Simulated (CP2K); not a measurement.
# [BF4]− (SMILES F[B-](F)(F)F): BLYP-D3(BJ)/DZVP-MOLOPT-SR-GTH (core potential)

Aim: the energy change on altering one bond length of [BF4]− at BLYP-D3(BJ)/DZVP-MOLOPT-SR-GTH (core potential), from 2 runs. 

The calculation is run with CP2K 2026.2.

**1. The structure to begin with**

[BF4]− has 5 atoms, charge -1, and is taken as a singlet. SMILES: `F[B-](F)(F)F`. Geometry: relaxed at PBE0-D4/def2-TZVPD.

Bond lengths: F1–B2 1.406 Å, B2–F3 1.406 Å, B2–F4 1.406 Å, B2–F5 1.406 Å. Angles: F1–B2–F3 109.5°, F1–B2–F4 109.5°, F1–B2–F5 109.5°, F3–B2–F4 109.5°, F3–B2–F5 109.5°, F4–B2–F5 109.5°.

**2. A single-point energy at BLYP-D3(BJ)/DZVP-MOLOPT-SR-GTH (core potential)**

Contents of gas.inp:

```
&GLOBAL
   PROJECT_NAME gas
   RUN_TYPE ENERGY
   PRINT_LEVEL MEDIUM
&END

&FORCE_EVAL
   METHOD QS
   &DFT
      BASIS_SET_FILE_NAME BASIS_MOLOPT
      POTENTIAL_FILE_NAME GTH_POTENTIALS
      CHARGE -1
      # Quickstep
      &QS
         METHOD GPW
         EPS_DEFAULT 1.0E-10
      &END
      # real-space grids
      &MGRID
         CUTOFF 400
         REL_CUTOFF 50
         NGRIDS 4
      &END
      &POISSON
         PERIODIC NONE
         POISSON_SOLVER WAVELET
      &END
      # self-consistent field
      &SCF
         SCF_GUESS ATOMIC
         EPS_SCF 1.0E-06
         MAX_SCF 40
         &OT
            MINIMIZER CG
            PRECONDITIONER FULL_SINGLE_INVERSE
         &END
         &OUTER_SCF
            EPS_SCF 1.0E-06
            MAX_SCF 8
         &END
      &END
      # exchange and correlation
      &XC
         &XC_FUNCTIONAL BLYP
         &END
         &VDW_POTENTIAL
            POTENTIAL_TYPE PAIR_POTENTIAL
            &PAIR_POTENTIAL
               TYPE DFTD3(BJ)
               PARAMETER_FILE_NAME dftd3.dat
               REFERENCE_FUNCTIONAL BLYP
               R_CUTOFF 15
            &END
         &END
      &END
      # extra output
      &PRINT
         &MOMENTS
            PERIODIC F
            REFERENCE COM
            MAX_MOMENT 1
         &END
         &MO_CUBES
            NLUMO 1
            NHOMO -1
            WRITE_CUBE F
         &END
         &HIRSHFELD OFF
         &END
      &END
   &END
   # structure
   &SUBSYS
      &CELL
         ABC 12.2 12.2 12.2
         PERIODIC NONE
      &END
      &COORD
         F     -0.057100    -0.040200     1.404000
         B      0.000000     0.000000     0.000100
         F      0.948900    -0.931000    -0.457200
         F     -1.262500    -0.319100    -0.529700
         F      0.370700     1.290300    -0.417200
      &END
      &TOPOLOGY
         &CENTER_COORDINATES
         &END
      &END
      &KIND F
         BASIS_SET DZVP-MOLOPT-SR-GTH-q7
         POTENTIAL GTH-BLYP-q7
      &END
      &KIND B
         BASIS_SET DZVP-MOLOPT-SR-GTH-q3
         POTENTIAL GTH-BLYP-q3
      &END
   &END
&END
```

Started as:

```console
OMP_NUM_THREADS=1 cp2k.psmp gas.inp > gas.out
```

The log of the run:

```text
CP2K| version string:                                       CP2K version 2026.2
[...]
 GLOBAL| Method name                                                        CP2K
[...]
 GLOBAL| Run type                                                         ENERGY
[...]
 DFT| Spin restricted Kohn-Sham (RKS) calculation                            RKS
 DFT| Multiplicity                                                             1
[...]
 DFT| Charge                                                                  -1
[...]
 FUNCTIONAL| BECKE88:
 FUNCTIONAL| LYP:
[...]
 QS| Method:                                                                 GPW
[...]
 QS| Density cutoff [a.u.]:                                                200.0
[...]
 QS| Relative density cutoff [a.u.]:                                        25.0
[...]
                             - Atoms:                                          5
[...]
                             - Spherical basis functions:                     65
[...]
 Number of electrons:                                                         32
[...]
     1 OT CG       0.80E-01    2.5     0.13372264       -97.4396291562 -9.74E+01
[...]
    30 OT CG       0.10E+00    1.9     0.00000077      -100.0752599185 -7.62E-11
  *** SCF run converged in    30 steps ***
[...]
  Overlap energy of the core charge distribution:               0.00000070368123
  Self energy of the core charge distribution:               -264.54718665031993
  Core Hamiltonian energy:                                     75.16757233764091
  Hartree energy:                                             109.39154297927679
  Exchange-correlation energy:                                -20.08333236011148
  Dispersion energy:                                           -0.00385692863793
  Total energy:                                              -100.07525991847042
[...]
                     Mulliken Population Analysis
 #  Atom  Element  Kind  Atomic population                           Net charge
       1     F        1          7.355761                             -0.355761
       2     B        2          2.572208                              0.427792
       3     F        1          7.357783                             -0.357783
       4     F        1          7.356852                             -0.356852
       5     F        1          7.357396                             -0.357396
 # Total charge                             32.000000                 -1.000000
[...]
  Dipole moment [Debye]
    X=  0.7613088E-02 Y=  0.3679542E-02 Z=  0.1711218E-02  Total=      0.0086271
[...]
 HOMO - LUMO gap [eV] :   11.990156
 ENERGY| Total FORCE_EVAL ( QS ) energy [hartree]           -100.075259918470422
[...]
```

Wall time 97 s (1 thread of Arm Neoverse V2, shared host); peak memory 1.2 GiB.

**3. The distorted shape**

Contents of gas.inp:

```
&GLOBAL
   PROJECT gas
   RUN_TYPE ENERGY
   PRINT_LEVEL MEDIUM
&END GLOBAL

&FORCE_EVAL
   METHOD QUICKSTEP
   &DFT
      BASIS_SET_FILE_NAME BASIS_MOLOPT
      POTENTIAL_FILE_NAME GTH_POTENTIALS
      CHARGE -1
      &QS
         METHOD GPW
         EPS_DEFAULT 1.0E-10
      &END QS
      &MGRID
         CUTOFF 400
         REL_CUTOFF 50
         NGRIDS 4
      &END MGRID
      &POISSON
         PERIODIC NONE
         POISSON_SOLVER WAVELET
      &END POISSON
      &SCF
         SCF_GUESS ATOMIC
         EPS_SCF 1.0E-06
         MAX_SCF 30
         &OT
            MINIMIZER DIIS
            PRECONDITIONER FULL_ALL
         &END OT
         &OUTER_SCF
            EPS_SCF 1.0E-06
            MAX_SCF 5
         &END OUTER_SCF
      &END SCF
      &XC
         &XC_FUNCTIONAL BLYP
         &END XC_FUNCTIONAL
         &VDW_POTENTIAL
            POTENTIAL_TYPE PAIR_POTENTIAL
            &PAIR_POTENTIAL
               TYPE DFTD3(BJ)
               PARAMETER_FILE_NAME dftd3.dat
               REFERENCE_FUNCTIONAL BLYP
               R_CUTOFF 15
            &END PAIR_POTENTIAL
         &END VDW_POTENTIAL
      &END XC
      &PRINT
         &MOMENTS
            PERIODIC F
            REFERENCE COM
            MAX_MOMENT 1
         &END MOMENTS
         &MO_CUBES
            NLUMO 1
            NHOMO -1
            WRITE_CUBE F
         &END MO_CUBES
         &HIRSHFELD OFF
         &END HIRSHFELD
      &END PRINT
   &END DFT
   &SUBSYS
      &CELL
         ABC 12.6 12.6 12.6
         PERIODIC NONE
      &END CELL
      &COORD
         F     -0.085652    -0.060301     2.105996
         B      0.000000     0.000000     0.000100
         F      0.948900    -0.931000    -0.457200
         F     -1.262500    -0.319100    -0.529700
         F      0.370700     1.290300    -0.417200
      &END COORD
      &TOPOLOGY
         &CENTER_COORDINATES
         &END CENTER_COORDINATES
      &END TOPOLOGY
      &KIND F
         BASIS_SET DZVP-MOLOPT-SR-GTH-q7
         POTENTIAL GTH-BLYP-q7
      &END KIND
      &KIND B
         BASIS_SET DZVP-MOLOPT-SR-GTH-q3
         POTENTIAL GTH-BLYP-q3
      &END KIND
   &END SUBSYS
&END FORCE_EVAL
```

Started as:

```console
OMP_NUM_THREADS=1 cp2k.psmp gas.inp > gas.out
```

The log of the run:

```text
CP2K| version string:                                       CP2K version 2026.2
[...]
 GLOBAL| Method name                                                        CP2K
[...]
 GLOBAL| Run type                                                         ENERGY
[...]
 DFT| Spin restricted Kohn-Sham (RKS) calculation                            RKS
 DFT| Multiplicity                                                             1
[...]
 DFT| Charge                                                                  -1
[...]
 FUNCTIONAL| BECKE88:
 FUNCTIONAL| LYP:
[...]
 QS| Method:                                                                 GPW
[...]
 QS| Density cutoff [a.u.]:                                                200.0
[...]
 QS| Relative density cutoff [a.u.]:                                        25.0
[...]
                             - Atoms:                                          5
[...]
                             - Spherical basis functions:                     65
[...]
 Number of electrons:                                                         32
[...]
     1 OT DIIS     0.15E+00    2.9     0.21097053       -97.5542370539 -9.76E+01
[...]
    10 OT DIIS     0.15E+00    2.5     0.00000072      -100.0125489433 -1.36E-10
  *** SCF run converged in    10 steps ***
[...]
  Overlap energy of the core charge distribution:               0.00000052712731
  Self energy of the core charge distribution:               -264.54718665031993
  Core Hamiltonian energy:                                     74.57051168108300
  Hartree energy:                                             109.89001988973214
  Exchange-correlation energy:                                -19.92201315293966
  Dispersion energy:                                           -0.00388123802208
  Total energy:                                              -100.01254894333918
[...]
                     Mulliken Population Analysis
 #  Atom  Element  Kind  Atomic population                           Net charge
       1     F        1          7.640123                             -0.640123
       2     B        2          2.431064                              0.568936
       3     F        1          7.310169                             -0.310169
       4     F        1          7.309020                             -0.309020
       5     F        1          7.309623                             -0.309623
 # Total charge                             32.000000                 -1.000000
[...]
  Dipole moment [Debye]
    X=  0.1230209E+00 Y=  0.8598104E-01 Z= -0.3107256E+01  Total=      3.1108788
[...]
 HOMO - LUMO gap [eV] :    5.832292
 ENERGY| Total FORCE_EVAL ( QS ) energy [hartree]           -100.012548943339183
[...]
```

It took 1.7 min on 1 thread of Arm Neoverse V2, shared host; peak memory 1.4 GiB.

**4. Outcome**

At BLYP-D3(BJ)/DZVP-MOLOPT-SR-GTH (core potential):

| quantity | value |
| --- | --- |
| first shape: total energy | -100.07526 Eh |
| first shape: HOMO energy | -2.30 eV |
| first shape: LUMO energy | 9.69 eV |
| first shape: HOMO–LUMO gap (to an unbound level, set by the basis) | 11.99 eV |
| first shape: dispersion energy | -10.13 kJ/mol |
| distorted shape: total energy | -100.01255 Eh |
| distorted shape: HOMO energy | -0.95 eV |
| distorted shape: LUMO energy | 4.89 eV |
| distorted shape: HOMO–LUMO gap (to an unbound level, set by the basis) | 5.83 eV |
| distorted shape: dispersion energy | -10.19 kJ/mol |
| energy change with the F1–B2 bond stretched from 1.406 to 2.108 Å | 1.706 eV |

**Reading.** With the F1–B2 bond stretched from 1.406 to 2.108 Å the energy rises by 1.71 eV (39 kcal/mol). The first shape isn't relaxed at this level, so the change isn't measured from a minimum.
